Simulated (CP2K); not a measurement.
# CH3AlF2O (SMILES C[O][Al]([F])[F]): B3LYP/6-31G(d) (spherical functions)

What is the vertical singlet–triplet gap of CH3AlF2O at B3LYP/6-31G* (spherical functions)? 

The results are computed with CP2K 2026.2.

9 further runs of the same task are left out: 6 that didn't finish, 3 set aside as unsound or not needed. Runs told in other sessions of the task aren't counted.

### 1 Starting point

CH3AlF2O has 8 atoms, charge 0, and is taken as a singlet. SMILES: `C[O][Al]([F])[F]`. The shape is that of a PBE0-D4/def2-TZVP optimisation.

Bond lengths: C1–O2 1.401 Å, O2–Al3 1.661 Å, Al3–F4 1.634 Å, Al3–F5 1.639 Å, C1–H6 1.095 Å, C1–H7 1.094 Å, C1–H8 1.094 Å. Angles: C1–O2–Al3 136.9°, O2–Al3–F4 119.6°, O2–Al3–F5 122.1°, F4–Al3–F5 118.3°, O2–C1–H6 112.5°, O2–C1–H7 109.7°, O2–C1–H8 109.7°, H6–C1–H7 108.4°, H6–C1–H8 108.4°, H7–C1–H8 108.1°.

### 2 The energy at B3LYP/6-31G(d) (spherical functions)

The input, molecule.inp:

```
&GLOBAL
  PROJECT_NAME molecule
  RUN_TYPE ENERGY
  PRINT_LEVEL MEDIUM
&END GLOBAL

&FORCE_EVAL
  METHOD QUICKSTEP
  &DFT
    BASIS_SET_FILE_NAME ./6_31gs.basis
    POTENTIAL_FILE_NAME POTENTIAL
    # Quickstep
    &QS
      METHOD GAPW
      EPS_DEFAULT 1.0E-10
    &END QS
    &MGRID
      CUTOFF 280
      REL_CUTOFF 50
      NGRIDS 4
    &END MGRID
    # isolated system
    &POISSON
      PERIODIC NONE
      POISSON_SOLVER MULTIPOLE
    &END POISSON
    # SCF settings
    &SCF
      SCF_GUESS ATOMIC
      EPS_SCF 1.0E-07
      MAX_SCF 80
      ADDED_MOS 10
      &DIAGONALIZATION
        ALGORITHM STANDARD
      &END DIAGONALIZATION
      &MIXING
        METHOD DIRECT_P_MIXING
        ALPHA 0.4
      &END MIXING
    &END SCF
    # exchange and correlation
    &XC
      &XC_FUNCTIONAL
        &HYB_GGA_XC_B3LYP
        &END HYB_GGA_XC_B3LYP
      &END XC_FUNCTIONAL
      &HF
        FRACTION 0.2
        &SCREENING
          EPS_SCHWARZ 1.0E-10
        &END SCREENING
        &MEMORY
          MAX_MEMORY 1050
        &END MEMORY
      &END HF
    &END XC
    &PRINT
      &MOMENTS
        PERIODIC F
        REFERENCE COM
        MAX_MOMENT 1
      &END MOMENTS
      &MO ON
        ENERGIES T
        OCCUPATION_NUMBERS T
        NDIGITS 6
        &EACH
          QS_SCF 0
        &END EACH
        ADD_LAST NUMERIC
      &END MO
      &LOWDIN ON
      &END LOWDIN
      &HIRSHFELD OFF
      &END HIRSHFELD
    &END PRINT
  &END DFT
  &SUBSYS
    &CELL
      ABC 9.7 11.1 10.8
      PERIODIC NONE
    &END CELL
    &COORD
      C      4.416400     6.987600     6.241600
      O      4.195600     5.770600     5.582700
      Al     4.883000     4.930600     4.324800
      F      4.262800     3.484200     3.885600
      F      6.175700     5.505700     3.498300
      H      5.265000     7.541100     5.825300
      H      4.612600     6.802600     7.301700
      H      3.524300     7.615800     6.164900
    &END COORD
    &KIND C
      BASIS_SET 6-31Gs
      POTENTIAL ALL
      LEBEDEV_GRID 194
      RADIAL_GRID 100
    &END KIND
    &KIND O
      BASIS_SET 6-31Gs
      POTENTIAL ALL
      LEBEDEV_GRID 194
      RADIAL_GRID 100
    &END KIND
    &KIND Al
      BASIS_SET 6-31Gs
      POTENTIAL ALL
      LEBEDEV_GRID 194
      RADIAL_GRID 100
    &END KIND
    &KIND F
      BASIS_SET 6-31Gs
      POTENTIAL ALL
      LEBEDEV_GRID 194
      RADIAL_GRID 100
    &END KIND
    &KIND H
      BASIS_SET 6-31Gs
      POTENTIAL ALL
      LEBEDEV_GRID 194
      RADIAL_GRID 100
    &END KIND
  &END SUBSYS
&END FORCE_EVAL
```

Launch:

```console
OMP_NUM_THREADS=1 cp2k.psmp molecule.inp > molecule.out
```

The program printed:

```text
CP2K| version string:                                       CP2K version 2026.2
[...]
 GLOBAL| Method name                                                        CP2K
[...]
 GLOBAL| Run type                                                         ENERGY
[...]
 DFT| Spin restricted Kohn-Sham (RKS) calculation                            RKS
 DFT| Multiplicity                                                             1
[...]
 DFT| Charge                                                                   0
[...]
 FUNCTIONAL| HYB_GGA_XC_B3LYP:
[...]
 QS| Method:                                                                GAPW
[...]
 QS| Density cutoff [a.u.]:                                                140.0
[...]
 QS| Relative density cutoff [a.u.]:                                        25.0
[...]
                             - Atoms:                                          8
[...]
                             - Spherical basis functions:                     80
[...]
 Number of electrons:                                                         48
[...]
     1 P_Mix/Diag. 0.40E+00    5.1     0.79329966      -557.7344598432 -5.58E+02
[...]
    15 DIIS/Diag.  0.16E-06    1.5     0.00000004      -557.4286545947 -1.14E-13
  *** SCF run converged in    15 steps ***
[...]
  Overlap energy of the core charge distribution:               0.00000244556769
  Self energy of the core charge distribution:               -421.32333433709186
  Core Hamiltonian energy:                                   -154.09857095205118
  Hartree energy:                                             101.39412045379684
  Exchange-correlation energy:                                -15.07726972611560
  Hartree-Fock Exchange energy:                               -10.60141557119190
[...]
                     Mulliken Population Analysis
 #  Atom  Element  Kind  Atomic population                           Net charge
       1     C        1          6.181012                             -0.181012
       2     O        2          8.570344                             -0.570344
       3     Al       3         11.785481                              1.214519
       4     F        4          9.452981                             -0.452981
       5     F        4          9.457675                             -0.457675
       6     H        5          0.854409                              0.145591
       7     H        5          0.848869                              0.151131
       8     H        5          0.849229                              0.150771
 # Total charge                             48.000000                  0.000000
[...]
  Dipole moment [Debye]
    X=  0.5995308E-02 Y=  0.1687647E+01 Z=  0.1201900E+01  Total=      2.0718960
 ENERGY| Total FORCE_EVAL ( QS ) energy [hartree]           -557.428654594654631
[...]
```

Run time: 27 s. Hardware: 1 thread of Arm Neoverse V2, shared host; peak memory 0.7 GiB.

### 3 The triplet at the same level

The input, molecule.xyz:

```xyz
8

C     -0.239000     0.900700     0.881500
O     -0.459800    -0.316300     0.222600
Al     0.227600    -1.156300    -1.035300
F     -0.392600    -2.602700    -1.474500
F      1.520300    -0.581200    -1.861800
H      0.609600     1.454200     0.465200
H     -0.042800     0.715700     1.941600
H     -1.131100     1.528900     0.804800
```

The input, molecule.inp:

```
&global
 project_name molecule
 run_type ENERGY
 print_level MEDIUM
&end global

&force_eval
 method QS
 &dft
  basis_set_file_name ./6_31gs.basis
  potential_file_name POTENTIAL
  multiplicity 3
  uks T
  &qs
   method GAPW
   eps_default 1.0E-10
  &end qs
  &mgrid
   cutoff 280
   rel_cutoff 50
   ngrids 4
  &end mgrid
  # no periodic images
  &poisson
   periodic NONE
   poisson_solver MULTIPOLE
  &end poisson
  &scf
   scf_guess ATOMIC
   eps_scf 1.0E-07
   max_scf 60
   added_mos 3
   &diagonalization
    algorithm STANDARD
   &end diagonalization
   &mixing
    method DIRECT_P_MIXING
    alpha 0.4
   &end mixing
  &end scf
  &xc
   &xc_functional
    &hyb_gga_xc_b3lyp
    &end hyb_gga_xc_b3lyp
   &end xc_functional
   # exact exchange
   &hf
    fraction 0.2
    &screening
     eps_schwarz 1.0E-10
    &end screening
    &memory
     max_memory 1050
    &end memory
   &end hf
  &end xc
  &print
   &moments
    periodic F
    reference COM
    max_moment 1
   &end moments
   &mo ON
    energies T
    occupation_numbers T
    ndigits 6
    &each
     qs_scf 0
    &end each
    add_last NUMERIC
   &end mo
   &lowdin ON
   &end lowdin
   &hirshfeld OFF
   &end hirshfeld
  &end print
 &end dft
 &subsys
  # box in angstrom
  &cell
   abc 9.7 11.1 10.8
   periodic NONE
  &end cell
  &topology
   coord_file_name molecule.xyz
   coord_file_format XYZ
   &center_coordinates
   &end center_coordinates
  &end topology
  &kind C
   basis_set 6-31Gs
   potential ALL
   lebedev_grid 194
   radial_grid 100
  &end kind
  &kind O
   basis_set 6-31Gs
   potential ALL
   lebedev_grid 194
   radial_grid 100
  &end kind
  &kind Al
   basis_set 6-31Gs
   potential ALL
   lebedev_grid 194
   radial_grid 100
  &end kind
  &kind F
   basis_set 6-31Gs
   potential ALL
   lebedev_grid 194
   radial_grid 100
  &end kind
  &kind H
   basis_set 6-31Gs
   potential ALL
   lebedev_grid 194
   radial_grid 100
  &end kind
 &end subsys
&end force_eval
```

Launch:

```console
OMP_NUM_THREADS=1 cp2k.psmp -i molecule.inp > molecule.out 2>&1
```

The program printed (excerpt; [...] marks lines left out):

```text
CP2K| version string:                                       CP2K version 2026.2
[...]
 GLOBAL| Method name                                                        CP2K
[...]
 GLOBAL| Run type                                                         ENERGY
[...]
 DFT| Spin unrestricted (spin-polarized) Kohn-Sham calculation               UKS
 DFT| Multiplicity                                                             3
[...]
 DFT| Charge                                                                   0
[...]
 FUNCTIONAL| HYB_GGA_XC_B3LYP:
[...]
 QS| Method:                                                                GAPW
[...]
 QS| Density cutoff [a.u.]:                                                140.0
[...]
 QS| Relative density cutoff [a.u.]:                                        25.0
[...]
                             - Atoms:                                          8
[...]
                             - Spherical basis functions:                     80
[...]
 Number of electrons:                                                         25
[...]
     1 P_Mix/Diag. 0.40E+00    6.1     0.63915292      -557.7654148168 -5.58E+02
[...]
    55 DIIS/Diag.  0.38E-06    2.6     0.00000006      -557.1979195408 -2.05E-12
  *** SCF run converged in    55 steps ***
[...]
  Overlap energy of the core charge distribution:               0.00000244556769
  Self energy of the core charge distribution:               -421.32333433709186
  Core Hamiltonian energy:                                   -154.15560334614932
  Hartree energy:                                             101.57308035395262
  Exchange-correlation energy:                                -14.99253256786356
  Hartree-Fock Exchange energy:                               -10.57088383387097
[...]
  Ideal and single determinant S**2 :                    2.000000       2.003209
[...]
                     Mulliken Population Analysis
 #  Atom  Element  Kind  Atomic population (alpha,beta) Net charge  Spin moment
       1     C        1         3.186224     3.095267    -0.281491     0.090957
       2     O        2         4.455474     3.698664    -0.154138     0.756809
[...]
  Dipole moment [Debye]
    X= -0.1557706E+01 Y=  0.4975077E+01 Z=  0.5033894E+01  Total=      7.2469255
 ENERGY| Total FORCE_EVAL ( QS ) energy [hartree]           -557.197919540811995
[...]
```

Run time: 2.4 min. Hardware: 1 thread of Arm Neoverse V2, shared host; peak memory 0.87 GiB.

### 4 Outcome

At B3LYP/6-31G* (spherical functions):

```
                                        quantity          value
                           singlet: total energy  -557.42865 Eh
                          singlet: dipole moment         2.07 D
                            singlet: HOMO energy       -8.17 eV
                            singlet: LUMO energy       -1.01 eV
                          singlet: HOMO–LUMO gap        7.16 eV
                           triplet: total energy  -557.19792 Eh
                          triplet: dipole moment         7.25 D
     triplet: HOMO energy (highest over α and β)       -2.69 eV
                                   triplet: ⟨S²⟩          2.003
vertical energy of the triplet above the singlet       6.279 eV
```

**Reading.** At this shape the triplet lies 6.28 eV (606 kJ/mol) above the singlet.
